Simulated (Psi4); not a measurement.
**MP2/aug-pcseg-1 (density fitting, density fitting for correlation, sweep point 2) run of Mg2O2 ((MgO)2 ring)**

Aim: the vertical singlet–triplet gap of Mg2O2 ((MgO)2 ring) at MP2/aug-pcseg-1 (density fitting, density fitting for correlation, sweep point 2), from 2 runs. 

The calculation is run with Psi4 1.11.

## 1. The system as given

Mg2O2: 4 atoms, total charge 0, spin state singlet. The shape comes from GFN2-xTB, which is rough for such elements, and wasn't checked as a minimum.

Bond lengths: Mg1–O2 1.849 Å, O2–Mg3 1.852 Å, Mg1–O4 1.852 Å, Mg3–O4 1.849 Å. Angles: Mg1–O2–Mg3 87.1°, O2–Mg1–O4 92.9°, O2–Mg3–O4 92.9°, Mg1–O4–Mg3 87.1°.

## 2. A single-point energy at MP2/aug-pcseg-1 (density fitting, density fitting for correlation, sweep point 2)

calc.dat

```
memory 1600 mb

molecule {
  0 1
  Mg    -0.639390    -0.699190    -0.853290
  O      1.155900    -0.343360    -0.587580
  Mg     0.639430     0.699280     0.853240
  O     -1.155940     0.343270     0.587640
  symmetry c1
}

set basis aug-pcseg-1
set reference rhf
set puream true
set scf_type df
set num_frozen_docc 4

e, wfn = energy("mp2", return_wfn=True)
```

Run with:

```bash
psi4 calc.dat calc.out -n 1
```

calc.out:

```text
[...]
  Running in c1 symmetry.
[...]
  Nuclear repulsion =  152.302873836221238
[...]
  Multiplicity = 1
[...]
  Nalpha       = 20
  Nbeta        = 20
[...]
    Number of basis functions: 74
[...]
   @DF-RHF iter   1:  -548.37769414865238   -1.13591e+00   1.44815e-02 DIIS/ADIIS
[...]
   @DF-RHF iter  12:  -548.88056102923758   -8.20819e-11   9.92845e-09 DIIS
[...]
    Orbital Energies [Eh]
    ---------------------
    Doubly Occupied:
       1A    -48.973532     2A    -48.973511     3A    -20.383623
       4A    -20.383613     5A     -3.736295     6A     -3.736019
       7A     -2.264798     8A     -2.263325     9A     -2.263029
      10A     -2.261444    11A     -2.261238    12A     -2.260796
      13A     -1.096675    14A     -1.074623    15A     -0.410463
      16A     -0.382980    17A     -0.355535    18A     -0.354690
      19A     -0.324591    20A     -0.317025
[...]
  @DF-RHF Final Energy:  -548.88056102923758
   => Energetics <=
    Nuclear Repulsion Energy =            152.3028738362212380
    One-Electron Energy =               -1074.2112555619869454
    Two-Electron Energy =                 373.0278206965281242
    Total Energy =                       -548.8805610292375832
[...]
 Multipole Moments:
 ------------------------------------------------------------------------------------
     Multipole            Electronic (a.u.)      Nuclear  (a.u.)        Total (a.u.)
 ------------------------------------------------------------------------------------
 L = 1.  Multiply by 2.5417464519 to convert [e a0] to [Debye]
 Dipole X            :          0.0002072            0.0000002            0.0002074
 Dipole Y            :          0.0003823            0.0000005            0.0003828
 Dipole Z            :         -0.0002299           -0.0000003           -0.0002302
 Magnitude           :                                                    0.0004925
[...]
```

Wall time 2 s (1 thread of Intel Xeon Platinum 8375C at 2.90GHz (Ice Lake), shared host); peak memory 0.21 GiB.

## 3. The triplet, same level

calc.in

```
memory 1600 mb

molecule {
  0 3
  Mg    -0.639390    -0.699190    -0.853290
  O      1.155900    -0.343360    -0.587580
  Mg     0.639430     0.699280     0.853240
  O     -1.155940     0.343270     0.587640
  units angstrom
  symmetry c1
}

set {
  basis           aug-pcseg-1
  reference       uhf
  puream          true
  scf_type        df
  num_frozen_docc 4
  maxiter         150
}

e, wfn = energy('mp2', return_wfn=True)
```

Run with:

```bash
psi4 -i calc.in -o calc.out -n 1
```

calc.out:

```text
[...]
  Running in c1 symmetry.
[...]
  Nuclear repulsion =  152.302873836221238
[...]
  Multiplicity = 3
[...]
  Nalpha       = 21
  Nbeta        = 19
[...]
    Number of basis functions: 74
[...]
   @DF-UHF iter   1:  -548.55264082953738   -1.31086e+00   1.01642e-02 DIIS/ADIIS
[...]
   @DF-UHF iter  41:  -548.84277756838253    5.68434e-11   8.08431e-09 DIIS
[...]
   @S^2 Observed:                2.089764839E+00
[...]
    Orbital Energies [Eh]
    ---------------------
    Alpha Occupied:
       1A    -48.998446     2A    -48.998321     3A    -20.521172
       4A    -20.521139     5A     -3.764187     6A     -3.763833
       7A     -2.294299     8A     -2.290384     9A     -2.289888
      10A     -2.289045    11A     -2.288983    12A     -2.288621
      13A     -1.259294    14A     -1.240472    15A     -0.592348
      16A     -0.527617    17A     -0.511264    18A     -0.489125
      19A     -0.486031    20A     -0.460003    21A     -0.184096
    Alpha Virtual:
      22A     -0.052041    23A      0.033868    24A      0.036925
      25A      0.040451    26A      0.061411    27A      0.063775
[...]
  @DF-UHF Final Energy:  -548.84277756838253
   => Energetics <=
    Nuclear Repulsion Energy =            152.3028738362212380
    One-Electron Energy =               -1071.5660243879995051
    Two-Electron Energy =                 370.4203729833957368
    Total Energy =                       -548.8427775683825303
  UHF NO Occupations:
  HONO-2 :   19  A 1.9584402
  HONO-1 :   20  A 1.0000000
[...]
 Multipole Moments:
 ------------------------------------------------------------------------------------
     Multipole            Electronic (a.u.)      Nuclear  (a.u.)        Total (a.u.)
 ------------------------------------------------------------------------------------
 L = 1.  Multiply by 2.5417464519 to convert [e a0] to [Debye]
 Dipole X            :          0.0020944            0.0000002            0.0020946
 Dipole Y            :          0.0016888            0.0000005            0.0016893
 Dipole Z            :          0.0023514           -0.0000003            0.0023511
 Magnitude           :                                                    0.0035733
[...]
```

Run time: 2.6 s. Hardware: 1 thread of Intel Xeon Platinum 8375C at 2.90GHz (Ice Lake), shared host; peak memory 0.21 GiB.

## 4. Outcome

At MP2/aug-pcseg-1 (density fitting, density fitting for correlation, sweep point 2), 4 core orbitals frozen:

| quantity | value |
| --- | --- |
| singlet: total energy | -549.36474 Eh |
| singlet: HOMO energy (Hartree–Fock orbitals) | -8.63 eV |
| singlet: LUMO energy (Hartree–Fock orbitals) | -0.54 eV |
| singlet: HOMO–LUMO gap (Hartree–Fock orbitals) | 8.09 eV |
| singlet: correlation energy (4 core orbitals frozen) | -484.2 mEh |
| triplet: total energy | -549.27964 Eh |
| triplet: HOMO energy (Hartree–Fock orbitals) (highest over α and β) | -5.01 eV |
| triplet: LUMO energy (Hartree–Fock orbitals) (lowest over α and β) | -1.42 eV |
| triplet: correlation energy (4 core orbitals frozen) | -436.9 mEh |
| triplet: ⟨S²⟩ of the reference determinant | 2.090 |
| vertical energy of the triplet above the singlet | 2.316 eV |

**Reading.** At this shape the triplet lies 2.32 eV (53 kcal/mol) above the singlet.
